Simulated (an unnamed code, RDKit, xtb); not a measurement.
**Isomers of C4H4N2O2S, a sample narrowed down**

Which of a sample of isomers of C4H4N2O2S is the most stable in the gas at 298.15 K, and what are its properties? The sample is small against all isomers, and the most stable one of this formula need not be in it.

Plan: many cheap relaxations first (GFN2-xTB), then density-functional screening, relaxation at B3LYP-D3(BJ)/def2-SVP, vibrations (at GFN2-xTB) and a final energy. The numbers are computed, not measured.

## Step 1: Drawing up candidates

Isomers were taken from a list of plausible structures; this is a sample, not all of them. That gives 14 candidates.

```
label                    SMILES     spin
 c127        N=Cc1nc([SH]=O)co1  singlet
 c150            COC(=O)c1ncns1  singlet
 c272            Cc1nc(OC=O)ns1  singlet
 c393            COC(=O)c1nncs1  singlet
 c430       CS(=O)(=O)C(C#N)C#N  singlet
 c432            CC(=O)Oc1ncns1  singlet
 c455            COC(=O)c1cnsn1  singlet
 c527            COC(=O)c1cnns1  singlet
 c589        C=Nc1nc([SH]=O)co1  singlet
 c621  N#CC[C@H](C#N)[SH](=O)=O  singlet
 c668            COc1nnc(C=O)s1  singlet
 c702            CSc1cc(=O)onn1  singlet
 c712            COC(=O)c1ncsn1  singlet
 c964          Cc1nc(C(=O)O)ns1  singlet
```

Candidates are built by distance geometry, with a force field where one applies, in up to four conformers (letters a to d).

## Step 2: Search with GFN2-xTB

All 27 starts are relaxed the same way. One of them, c964a (taken from a list of plausible isomers, embedded by distance geometry and MMFF94), in full:

The input, start.xyz:

```xyz
13
c964a
C     -1.479385     0.180953     1.341622
C     -0.939400     0.684248     0.061327
C      0.202753     0.823721    -1.886246
C      1.095615     0.321733    -2.866225
N     -0.042330     0.052400    -0.671804
N     -0.423662     1.955235    -1.941829
O      1.733221    -0.782937    -2.864587
O      1.299719     1.171263    -3.997400
S     -1.387143     2.161623    -0.600642
H     -1.210739     0.886414     2.177536
H     -1.051278    -0.771695     1.590160
H     -2.551014     0.143231     1.335303
H      1.984982     0.674330    -4.516086
```

Started as:

```sh
$ xtb start.xyz --gfn 2 --opt
```

Output, shortened:

```text
* xtb version 6.7.1
[...]
          :  # basis functions                  46          :
[...]
          :  # electrons                        48          :
[...]
          :  Hamiltonian                  GFN2-xTB          :
[...]
          :  net charge                          0          :
          :  unpaired electrons                  0          :
[...]
   *** convergence criteria satisfied after 13 iterations ***
[...]
   *** GEOMETRY OPTIMIZATION CONVERGED AFTER 9 ITERATIONS ***
[...]
   *** convergence criteria satisfied after 3 iterations ***
[...]
         ::                     SUMMARY                     ::
         :::::::::::::::::::::::::::::::::::::::::::::::::::::
         :: total energy             -27.835706259863 Eh    ::
         :: gradient norm              0.000413559002 Eh/a0 ::
         :: HOMO-LUMO gap              2.984825085158 eV    ::
         ::.................................................::
         :: SCC energy               -28.108632572674 Eh    ::
         :: -> isotropic ES            0.062559721718 Eh    ::
         :: -> anisotropic ES          0.004904212216 Eh    ::
         :: -> anisotropic XC          0.009296273194 Eh    ::
         :: -> dispersion             -0.010815571725 Eh    ::
         :: repulsion energy           0.272926312811 Eh    ::
         :: add. restraining           0.000000000000 Eh    ::
         :: total charge               0.000000000000 e     ::
         :::::::::::::::::::::::::::::::::::::::::::::::::::::
[...]
        24        2.0000           -0.4144173             -11.2769 (HOMO)
        25                         -0.3047270              -8.2920 (LUMO)
[...]
     #   Z          covCN         q      C6AA      α(0)
     1   6          3.767    -0.121    22.863     6.815
     2   6          3.049     0.115    25.425     8.270
     3   6          3.388     0.140    21.717     7.235
     4   6          2.693     0.356    20.953     7.491
     5   7          1.990    -0.230    26.832     7.682
     6   7          1.848    -0.223    26.706     7.659
     7   8          0.857    -0.382    21.317     6.190
     8   8          1.660    -0.360    20.083     6.050
     9  16          2.453     0.129   135.913    19.622
    10   1          0.925     0.076     2.022     2.224
    11   1          0.925     0.086     1.918     2.166
    12   1          0.925     0.075     2.031     2.228
    13   1          0.804     0.338     0.617     1.233
[...]
     #   Z sym  total        # sym  WBO       # sym  WBO       # sym  WBO
 ---------------------------------------------------------------------------
     1   6      3.989 --     2      1.048    11      0.973    12      0.961
                            10      0.959
     2   6      3.960 --     5      1.612     9      1.159     1      1.048
     3   6      3.972 --     6      1.516     5      1.253     4      0.981
                             9      0.120
     4   6      3.929 --     7      1.751     8      1.140     3      0.981
     5   7      3.139 --     2      1.612     3      1.253     9      0.136
     6   7      3.107 --     3      1.516     9      1.364
     7   8      2.060 --     4      1.751     8      0.182
     8   8      2.216 --     4      1.140    13      0.862     7      0.182
     9  16      2.884 --     6      1.364     2      1.159     5      0.136
                             3      0.120
    10   1      0.994 --     1      0.959
[...]
molecular dipole:
                 x           y           z       tot (Debye)
 q only:       -0.757       0.495       0.757
   full:       -0.725       0.491       0.715       2.872
molecular quadrupole (traceless):
[...]
          | TOTAL ENERGY              -27.835706259863 Eh   |
          | GRADIENT NORM               0.000413559002 Eh/α |
          | HOMO-LUMO GAP               2.984825085158 eV   |
           -------------------------------------------------
[...]
```

## Step 3: What the search left

27 of the 27 relaxations converged. 27 distinct structures remain, the lowest 22 here:

```
label  start         SMILES after     spin  energy (kcal/mol)
c432a  drawn       CC(=O)Oc1ncns1  singlet                0.0
c964a  drawn     Cc1nc(C(=O)O)ns1  singlet                4.4
c272a  drawn       Cc1nc(OC=O)ns1  singlet                5.0
c150a  drawn       COC(=O)c1ncns1  singlet               11.5
c150b  drawn       COC(=O)c1ncns1  singlet               12.1
c712b  drawn       COC(=O)c1ncsn1  singlet               13.7
c712a  drawn       COC(=O)c1ncsn1  singlet               13.7
c455a  drawn       COC(=O)c1cnsn1  singlet               14.1
c455b  drawn       COC(=O)c1cnsn1  singlet               15.1
c393a  drawn       COC(=O)c1nncs1  singlet               25.3
c393b  drawn       COC(=O)c1nncs1  singlet               25.9
c527b  drawn       COC(=O)c1cnns1  singlet               27.3
c527a  drawn       COC(=O)c1cnns1  singlet               27.7
c668a  drawn       COc1nnc(C=O)s1  singlet               34.7
c668b  drawn       COc1nnc(C=O)s1  singlet               36.7
c589a  drawn   C=Nc1nc([SH]=O)co1  singlet               52.0
c589b  drawn   C=Nc1nc([SH]=O)co1  singlet               52.4
c127a  drawn   N=Cc1nc([SH]=O)co1  singlet               56.2
c127b  drawn   N=Cc1nc([SH]=O)co1  singlet               58.7
c127c  drawn   N=Cc1nc([SH]=O)co1  singlet               60.3
c702a  drawn       CSc1cc(=O)onn1  singlet               62.2
c430a  drawn  CS(=O)(=O)C(C#N)C#N  singlet               81.4
```

## Step 4: Second filter: single points

A choice of the minima (the low ones first, few conformers of a pattern, up to a cap) and the lowest that fell apart get a single point at r2SCAN-D4/def2-SVP on the tight-binding geometry, and one at HF/STO-3G for comparison. The lowest singlets are also tried as triplets at the same geometry (label ending in t). The first, c432a:

The input, input.yaml:

```yaml
crystal:
  periodic: [false, false, false]
  atoms:
    - {symbol: C, position_ang: [-1.923546, -0.426712, 0.808274]}
    - {symbol: C, position_ang: [-0.655266, 0.008551, 0.151832]}
    - {symbol: C, position_ang: [0.154089, 0.986012, -1.775627]}
    - {symbol: C, position_ang: [1.292188, 1.830881, -3.381620]}
    - {symbol: N, position_ang: [0.054501, 1.511890, -2.953305]}
    - {symbol: N, position_ang: [2.307040, 1.581662, -2.611845]}
    - {symbol: O, position_ang: [0.456489, -0.082582, 0.599145]}
    - {symbol: O, position_ang: [-0.897163, 0.553473, -1.066767]}
    - {symbol: S, position_ang: [1.805090, 0.895413, -1.215436]}
    - {symbol: H, position_ang: [-2.530423, 0.449347, 1.028909]}
    - {symbol: H, position_ang: [-1.696891, -0.958219, 1.727139]}
    - {symbol: H, position_ang: [-2.488102, -1.061157, 0.129275]}
    - {symbol: H, position_ang: [1.420852, 2.282271, -4.347729]}
basis:
  gaussian:
    orbitals: def2-SVP
hamiltonian:
  xc: {name: r2SCAN}
  dispersion: d4
scf:
  lower_state_search: off
```

Started as:

```sh
$ dft run input.yaml --threads 4 --pin off --max-ram 7830MiB --events-out events.jsonl --progress --plain --runs-dir runs
```

Output, shortened:

```text
Warning: RAYON_NUM_THREADS=4 ignored (pool sized by the plan → 4); use --threads N
Functional definition: r2SCAN
  name "r2SCAN"
[...]
1699 factors; their error is unknown
[...]
mean field -22103.69416673 eV, -812.2957782053 hartree, gradient 9.8e-6 eV, S^2 0.000000; 0 other end points of the search recorded, 0 dependent functions left out
reference -22103.69417574 eV, -812.2957785363 hartree; 37, 37 occupied and 113, 113 virtual orbitals, 1699 factors
Total energy: -22103.79553815 eV, -812.2995035364 hartree
Checks for a lower state left out: stability, starts, cluster_reference, orbital_swaps, neighbouring_geometries, increment
```

It took 2.2 s on 4 threads of Arm Neoverse V1, shared host; peak memory 0.21 GiB.

Relative energies in kcal/mol, each column from its lowest structure that stays in one piece:

```
 label            SMILES     spin  GFN2-xTB  HF/STO-3G  r2SCAN-D4/def2-SVP
 c964a  Cc1nc(C(=O)O)ns1  singlet       4.4        1.4                 0.0
 c432a    CC(=O)Oc1ncns1  singlet       0.0        0.0                 8.2
 c150a    COC(=O)c1ncns1  singlet      11.5        5.8                12.9
 c272a    Cc1nc(OC=O)ns1  singlet       5.0        2.4                13.1
 c150b    COC(=O)c1ncns1  singlet      12.1        4.6                13.2
 c712b    COC(=O)c1ncsn1  singlet      13.7        5.5                15.4
 c712a    COC(=O)c1ncsn1  singlet      13.7        5.5                15.9
 c455a    COC(=O)c1cnsn1  singlet      14.1        9.9                18.3
 c455b    COC(=O)c1cnsn1  singlet      15.1        9.2                19.2
 c393a    COC(=O)c1nncs1  singlet      25.3       13.3                26.7
 c393b    COC(=O)c1nncs1  singlet      25.9       12.8                27.4
 c527b    COC(=O)c1cnns1  singlet      27.3       18.3                32.0
 c527a    COC(=O)c1cnns1  singlet      27.7       18.8                32.5
c964at  Cc1nc(C(=O)O)ns1  triplet         –          –                83.9
c150at    COC(=O)c1ncns1  triplet         –          –                94.8
c432at    CC(=O)Oc1ncns1  triplet         –          –               100.6
```

## Step 5: Third filter: density-functional geometries

6 candidates are relaxed at B3LYP-D3(BJ)/def2-SVP (chosen among the lowest in one piece, one conformer a pattern). The first, c964a:

The input, input.yaml:

```yaml
crystal:
  periodic: [false, false, false]
  atoms:
    - {symbol: C, position_ang: [-1.442606, 0.196778, 1.330805]}
    - {symbol: C, position_ang: [-0.919481, 0.677707, 0.038296]}
    - {symbol: C, position_ang: [0.186594, 0.783711, -1.823534]}
    - {symbol: C, position_ang: [1.128614, 0.275223, -2.845944]}
    - {symbol: "N", position_ang: [-0.080490, 0.058624, -0.715210]}
    - {symbol: "N", position_ang: [-0.415851, 1.940666, -1.954956]}
    - {symbol: O, position_ang: [1.698055, -0.780740, -2.782219]}
    - {symbol: O, position_ang: [1.277912, 1.129909, -3.859416]}
    - {symbol: S, position_ang: [-1.377399, 2.219011, -0.686390]}
    - {symbol: H, position_ang: [-1.165077, 0.883130, 2.129688]}
    - {symbol: H, position_ang: [-1.029019, -0.786128, 1.539753]}
    - {symbol: H, position_ang: [-2.529525, 0.135583, 1.301444]}
    - {symbol: H, position_ang: [1.899612, 0.767046, -4.511188]}
basis:
  gaussian:
    orbitals: def2-SVP
total_charge: 0
hamiltonian:
  xc: {name: B3LYP}
  dispersion: d3bj
scf:
  lower_state_search: "off"
relax:
  f_tol: 0.006
```

Started as:

```sh
$ dft run input.yaml --threads 4 --pin off --max-ram 7830MiB --events-out events.jsonl --progress --plain --runs-dir runs
```

Output, shortened:

```text
Warning: RAYON_NUM_THREADS=4 ignored (pool sized by the plan → 4); use --threads N
[...]
Functional definition: B3LYP
  name "B3LYP"
[...]
1673 factors; integrals over basis functions are off by at most 3.5e-4 eV
[...]
mean field -22110.86099146 eV, -812.5591541561 hartree, gradient 5.2e-6 eV, S^2 0.000000; 0 other end points of the search recorded, 0 dependent functions left out
[...]
reference -22110.86124463 eV, -812.5591634599 hartree; 37, 37 occupied and 113, 113 virtual orbitals, 1673 factors
relax step   1: F+E_penalty+E_count = -22111.49317672 eV  Δ(F+E_penalty+E_count) = +0.000e0 eV  max|allowed force component| = 1.422e0 eV/Å  Δτ_max = 0.0000 Å  (19 SCF iters, accepted)
[...]
relax step   6: F+E_penalty+E_count = -22111.58264452 eV  Δ(F+E_penalty+E_count) = -3.542e-5 eV  max|allowed force component| = 1.287e-2 eV/Å  Δτ_max = 0.0021 Å  (15 SCF iters, accepted)
[...]
Atom 4 at    -0.080170     0.068839    -0.723521 Å, force    -0.001662    -0.000901    -0.000584 eV/Å
Atom 5 at    -0.412410     1.982901    -1.993506 Å, force    -0.000241    -0.000728    -0.001051 eV/Å
Atom 6 at     1.698922    -0.772613    -2.772471 Å, force     0.000973    -0.001137     0.000360 eV/Å
Atom 7 at     1.292806     1.129880    -3.897763 Å, force    -0.000634    -0.000770     0.001895 eV/Å
Atom 8 at    -1.391945     2.232486    -0.670879 Å, force     0.000327    -0.000112     0.000665 eV/Å
Atom 9 at    -1.169372     0.861866     2.171441 Å, force    -0.000208    -0.000299     0.000325 eV/Å
Atom 10 at    -1.020058    -0.804642     1.535266 Å, force    -0.000231     0.000670    -0.000303 eV/Å
Atom 11 at    -2.547098     0.109974     1.335072 Å, force    -0.000036     0.000044     0.000242 eV/Å
Atom 12 at     1.923530     0.704085    -4.502756 Å, force    -0.000129    -0.000299    -0.000415 eV/Å
Dipole moment:    -0.366690     0.216530     0.384810 e Å
Checks for a lower state left out: stability, starts, cluster_reference, orbital_swaps, neighbouring_geometries, increment
```

Run time: 18 s. Hardware: 4 threads of Arm Neoverse V1, shared host; peak memory 0.41 GiB.

Energy change by step (eV): 0.0000, -0.0647, -0.0869, -0.0891, -0.0894, -0.0895, -0.0895.

After the run. Bond lengths: C1–C2 1.493 Å, C3–C4 1.501 Å, C2–N5 1.302 Å, C3–N5 1.370 Å, C3–N6 1.315 Å, C4–O7 1.204 Å, C4–O8 1.341 Å, C2–S9 1.757 Å, N6–S9 1.665 Å, C1–H10 1.102 Å, C1–H11 1.098 Å, C1–H12 1.101 Å, O8–H13 0.972 Å. Some angles: C1–C2–N5 125.2°, C1–C2–S9 124.0°, N5–C2–S9 110.8°, C3–C4–O7 123.8°, C3–C4–O8 112.2°, O7–C4–O8 124.0°, C4–C3–N5 119.0°, C4–C3–N6 121.4°, N5–C3–N6 119.6°, C2–N5–C3 109.8°.

## Step 6: After refinement

```
label     spin  r2SCAN-D4/def2-SVP (kcal/mol)  B3LYP-D3(BJ)/def2-SVP, relaxed (kcal/mol)     time
c964a  singlet                            0.0                                        0.0     18 s
c432a  singlet                            8.2                                        6.6     35 s
c272a  singlet                           13.1                                       10.5  3.3 min
c150a  singlet                           12.9                                       12.2     18 s
c712b  singlet                           15.4                                       14.7     20 s
c455a  singlet                           18.3                                       17.0     19 s
```

c964a: Bond lengths: C1–C2 1.493 Å, C3–C4 1.501 Å, C2–N5 1.302 Å, C3–N5 1.370 Å, C3–N6 1.315 Å, C4–O7 1.204 Å, C4–O8 1.341 Å, C2–S9 1.757 Å, N6–S9 1.665 Å, C1–H10 1.102 Å, C1–H11 1.098 Å, C1–H12 1.101 Å, O8–H13 0.972 Å. Some angles: C1–C2–N5 125.2°, C1–C2–S9 124.0°, N5–C2–S9 110.8°, C3–C4–O7 123.8°, C3–C4–O8 112.2°, O7–C4–O8 124.0°, C4–C3–N5 119.0°, C4–C3–N6 121.4°, N5–C3–N6 119.6°, C2–N5–C3 109.8°.

c432a: Bond lengths: C1–C2 1.498 Å, C3–N5 1.298 Å, C4–N5 1.369 Å, C4–N6 1.309 Å, C2–O7 1.201 Å, C2–O8 1.373 Å, C3–O8 1.354 Å, C3–S9 1.753 Å, N6–S9 1.679 Å, C1–H10 1.101 Å, C1–H11 1.096 Å, C1–H12 1.101 Å, C4–H13 1.093 Å. Some angles: C1–C2–O7 127.4°, C1–C2–O8 110.6°, O7–C2–O8 122.1°, C3–N5–C4 108.2°, N5–C3–O8 120.4°, N5–C3–S9 113.1°, O8–C3–S9 126.6°, N5–C4–N6 120.1°, C4–N6–S9 108.4°, C2–O8–C3 120.4°.

c272a: Bond lengths: C1–C2 1.492 Å, C2–N5 1.306 Å, C3–N5 1.361 Å, C3–N6 1.304 Å, C3–O7 1.369 Å, C4–O7 1.363 Å, C4–O8 1.192 Å, C2–S9 1.748 Å, N6–S9 1.670 Å, C1–H10 1.099 Å, C1–H11 1.101 Å, C1–H12 1.102 Å, C4–H13 1.108 Å. Some angles: C1–C2–N5 125.1°, C1–C2–S9 123.8°, N5–C2–S9 111.0°, C2–N5–C3 108.8°, N5–C3–N6 121.3°, N5–C3–O7 119.0°, N6–C3–O7 119.6°, C3–N6–S9 106.7°, C3–O7–C4 117.3°, O7–C4–O8 125.4°.

c150a: Bond lengths: C2–C3 1.489 Å, C3–N5 1.306 Å, C4–N5 1.364 Å, C4–N6 1.316 Å, C1–O7 1.430 Å, C2–O7 1.330 Å, C2–O8 1.209 Å, C3–S9 1.739 Å, N6–S9 1.665 Å, C1–H10 1.100 Å, C1–H11 1.100 Å, C1–H12 1.096 Å, C4–H13 1.093 Å. Some angles: C2–C3–N5 127.8°, C2–C3–S9 119.9°, N5–C3–S9 112.3°, C3–C2–O7 112.6°, C3–C2–O8 122.1°, O7–C2–O8 125.2°, C3–N5–C4 108.7°, N5–C4–N6 119.6°, C4–N6–S9 108.2°, C1–O7–C2 115.9°.

## Step 7: Vibrations and thermal terms

The lowest few in one piece go on as finalists (c150a, c712b, c455a drop out). In this search the thermal terms come from GFN2-xTB at its own nearest minimum. The first, c964a:

The input, start.xyz:

```xyz
13
c964a
C     -1.448640     0.188051     1.345986
C     -0.929808     0.693790     0.040412
C      0.178996     0.818513    -1.840134
C      1.136586     0.287389    -2.866019
N     -0.080170     0.068839    -0.723521
N     -0.412410     1.982901    -1.993506
O      1.698922    -0.772613    -2.772471
O      1.292806     1.129880    -3.897763
S     -1.391945     2.232486    -0.670879
H     -1.169372     0.861866     2.171441
H     -1.020058    -0.804642     1.535266
H     -2.547098     0.109974     1.335072
H      1.923530     0.704085    -4.502756
```

Started as:

```sh
$ xtb start.xyz --gfn 2 --ohess tight
```

Output, shortened:

```text
* xtb version 6.7.1
[...]
          :  # basis functions                  46          :
[...]
          :  # electrons                        48          :
[...]
          :  Hamiltonian                  GFN2-xTB          :
[...]
          :  net charge                          0          :
          :  unpaired electrons                  0          :
[...]
   *** convergence criteria satisfied after 12 iterations ***
[...]
   *** GEOMETRY OPTIMIZATION CONVERGED AFTER 8 ITERATIONS ***
[...]
   *** convergence criteria satisfied after 3 iterations ***
[...]
         ::                     SUMMARY                     ::
         :::::::::::::::::::::::::::::::::::::::::::::::::::::
         :: total energy             -27.835706621990 Eh    ::
         :: gradient norm              0.000267139611 Eh/a0 ::
         :: HOMO-LUMO gap              2.984783385513 eV    ::
         ::.................................................::
         :: SCC energy               -28.108625195173 Eh    ::
         :: -> isotropic ES            0.062560094819 Eh    ::
         :: -> anisotropic ES          0.004904991602 Eh    ::
         :: -> anisotropic XC          0.009297255174 Eh    ::
         :: -> dispersion             -0.010815501158 Eh    ::
         :: repulsion energy           0.272918573183 Eh    ::
         :: add. restraining           0.000000000000 Eh    ::
         :: total charge              -0.000000000000 e     ::
         :::::::::::::::::::::::::::::::::::::::::::::::::::::
[...]
        24        2.0000           -0.4144084             -11.2766 (HOMO)
        25                         -0.3047197              -8.2918 (LUMO)
[...]
molecular dipole:
                 x           y           z       tot (Debye)
 q only:       -0.760       0.493       0.755
   full:       -0.729       0.488       0.712       2.872
molecular quadrupole (traceless):
[...]
          | TOTAL ENERGY              -27.835706621990 Eh   |
          | TOTAL ENTHALPY            -27.743179097140 Eh   |
          | TOTAL FREE ENERGY         -27.787406009262 Eh   |
          | GRADIENT NORM               0.000267115707 Eh/α |
[...]
```

Hardware: 4 threads of Arm Neoverse V1, shared host.

## Step 8: Zero-point energy and free-energy terms

As xtb prints them, at 298.15 K, with its own treatment of low modes:

```
label            SMILES     spin  lowest mode (cm⁻¹)  zero-point (kcal/mol)  G − E (kcal/mol)
c964a  Cc1nc(C(=O)O)ns1  singlet                  26                   52.0              30.3
c432a    CC(=O)Oc1ncns1  singlet                  18                   52.1              30.7
c272a    Cc1nc(OC=O)ns1  singlet                 32i                   51.7              30.8
```

c272a keeps an imaginary mode, a small one that points to a nearly free motion; the harmonic terms are rough for it.

(Continued in part 2 of 2.)
